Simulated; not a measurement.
# C2H6GeS: the cost of one run

All numbers are computed with an electronic-structure code through its Python package. Level of theory: B3LYP/def2-SVP.

## Step 1: Starting point

Bond lengths: C1–C2 1.462 Å, C2–Ge3 1.921 Å, Ge3–S4 2.263 Å, C1–H5 1.156 Å, C1–H6 1.143 Å, C1–H7 1.118 Å, C2–H8 1.085 Å, C2–H9 1.068 Å, S4–H10 1.424 Å. Angles: C1–C2–Ge3 109.2°, C1–C2–H8 110.8°, C1–C2–H9 111.0°, Ge3–C2–H8 107.2°, Ge3–C2–H9 109.0°, H8–C2–H9 109.5°, C2–C1–H5 110.8°, C2–C1–H6 113.9°, C2–C1–H7 113.9°, H5–C1–H6 104.9°, H5–C1–H7 105.9°, H6–C1–H7 106.9°, C2–Ge3–S4 112.9°, Ge3–S4–H10 89.0°.

No structure file is read: the coordinates are typed or built in the script.

## Step 2: The script

Input file run_scan.py:

```python
import dft as az
import matplotlib.pyplot as plt
import numpy as np

BASIS = "def2-SVP"
XC = "b3lyp"

GEOMETRY = """
C    -0.91830    0.49770    0.00600
C    -0.38610   -0.72960    0.59570
Ge    1.51480   -0.55640    0.80930
S     2.60450   -0.32570   -1.16030
H    -2.06640    0.43060   -0.11390
H    -0.74360    1.43040    0.64350
H    -0.51660    0.72090   -1.01300
H    -0.80650   -0.89720    1.58170
H    -0.59150   -1.57270   -0.02660
H     1.99270    0.95080   -1.31950
"""


def main() -> None:
    geometry = az.Crystal.molecule()
    for line in GEOMETRY.strip().splitlines():
        symbol, *xyz = line.split()
        geometry = geometry.atom(symbol, [float(v) for v in xyz])

    symbols = [site.symbol for site in geometry.cartesian_sites]
    start = np.array([site.position_ang for site in geometry.cartesian_sites])
    axis = (start[3] - start[2]) / np.linalg.norm(start[3] - start[2])
    moving = [3, 9]
    lengths, energies = [1.991, 2.082, 2.172, 2.263, 2.353, 2.444, 2.534, 2.67], []
    for length in lengths:
        xyz = start.copy()
        xyz[moving] += (length - np.linalg.norm(start[3] - start[2])) * axis
        point = az.Crystal.molecule()
        for symbol, place in zip(symbols, xyz):
            point = point.atom(symbol, place.tolist())
        job = point.calculation()
        job = job.basis(gaussian=BASIS)
        job = job.functional(XC).accuracy("medium")
        summary = job.run().report
        energies.append(summary["free_energy_ev"])
        print(f"r = {length:6.3f} A  E = {energies[-1]:.5f} eV  <S^2> = {abs(summary['mean_field']['state']['spin_squared']):.3f}")

    fit = np.polynomial.Polynomial.fit(lengths, np.array(energies) - min(energies), 4).convert()
    roots = [r.real for r in fit.deriv().roots() if abs(r.imag) < 1e-9 and fit.deriv(2)(r.real) > 0]
    r_e = min(roots, key=lambda r: abs(r - lengths[int(np.argmin(energies))]))
    print(f"minimum of the fit at {r_e:.4f} A, force constant {fit.deriv(2)(r_e):.2f} eV/A^2")
    plt.figure(figsize=(4.5, 3))
    plt.plot(lengths, np.array(energies) - min(energies), "o-")
    plt.xlabel("bond length (A)")
    plt.ylabel("E - E(min) (eV)")
    plt.tight_layout()
    plt.savefig("scan.png", dpi=100)


if __name__ == "__main__":
    main()
```

## Step 3: The calls as engine input

The engine receives this input (first run):

```yaml
crystal:
  periodic: [false, false, false]
  atoms:
    - { symbol: C, position_ang: [-0.9183, 0.4977, 0.006] }
    - { symbol: C, position_ang: [-0.3861, -0.7296, 0.5957] }
    - { symbol: Ge, position_ang: [1.5148, -0.5564, 0.8093] }
    - { symbol: S, position_ang: [2.4736342489130108, -0.3534055416864902, -0.9237640879683092] }
    - { symbol: H, position_ang: [-2.0664, 0.4306, -0.1139] }
    - { symbol: H, position_ang: [-0.7436, 1.4304, 0.6435] }
    - { symbol: H, position_ang: [-0.5166, 0.7209, -1.013] }
    - { symbol: H, position_ang: [-0.8065, -0.8972, 1.5817] }
    - { symbol: H, position_ang: [-0.5915, -1.5727, -0.0266] }
    - { symbol: H, position_ang: [1.8618342489130109, 0.9230944583135098, -1.0829640879683091] }
accuracy: medium
basis:
  gaussian:
    orbitals: def2-SVP
hamiltonian:
  xc: b3lyp
```

## Step 4: The run

Command:

```bash
$ python run_scan.py
```

**Question.** How long does this script take on 1 thread of Arm Neoverse V2, shared host, and how much memory does it need?

About 33 s, with a peak of 0.34 GiB.
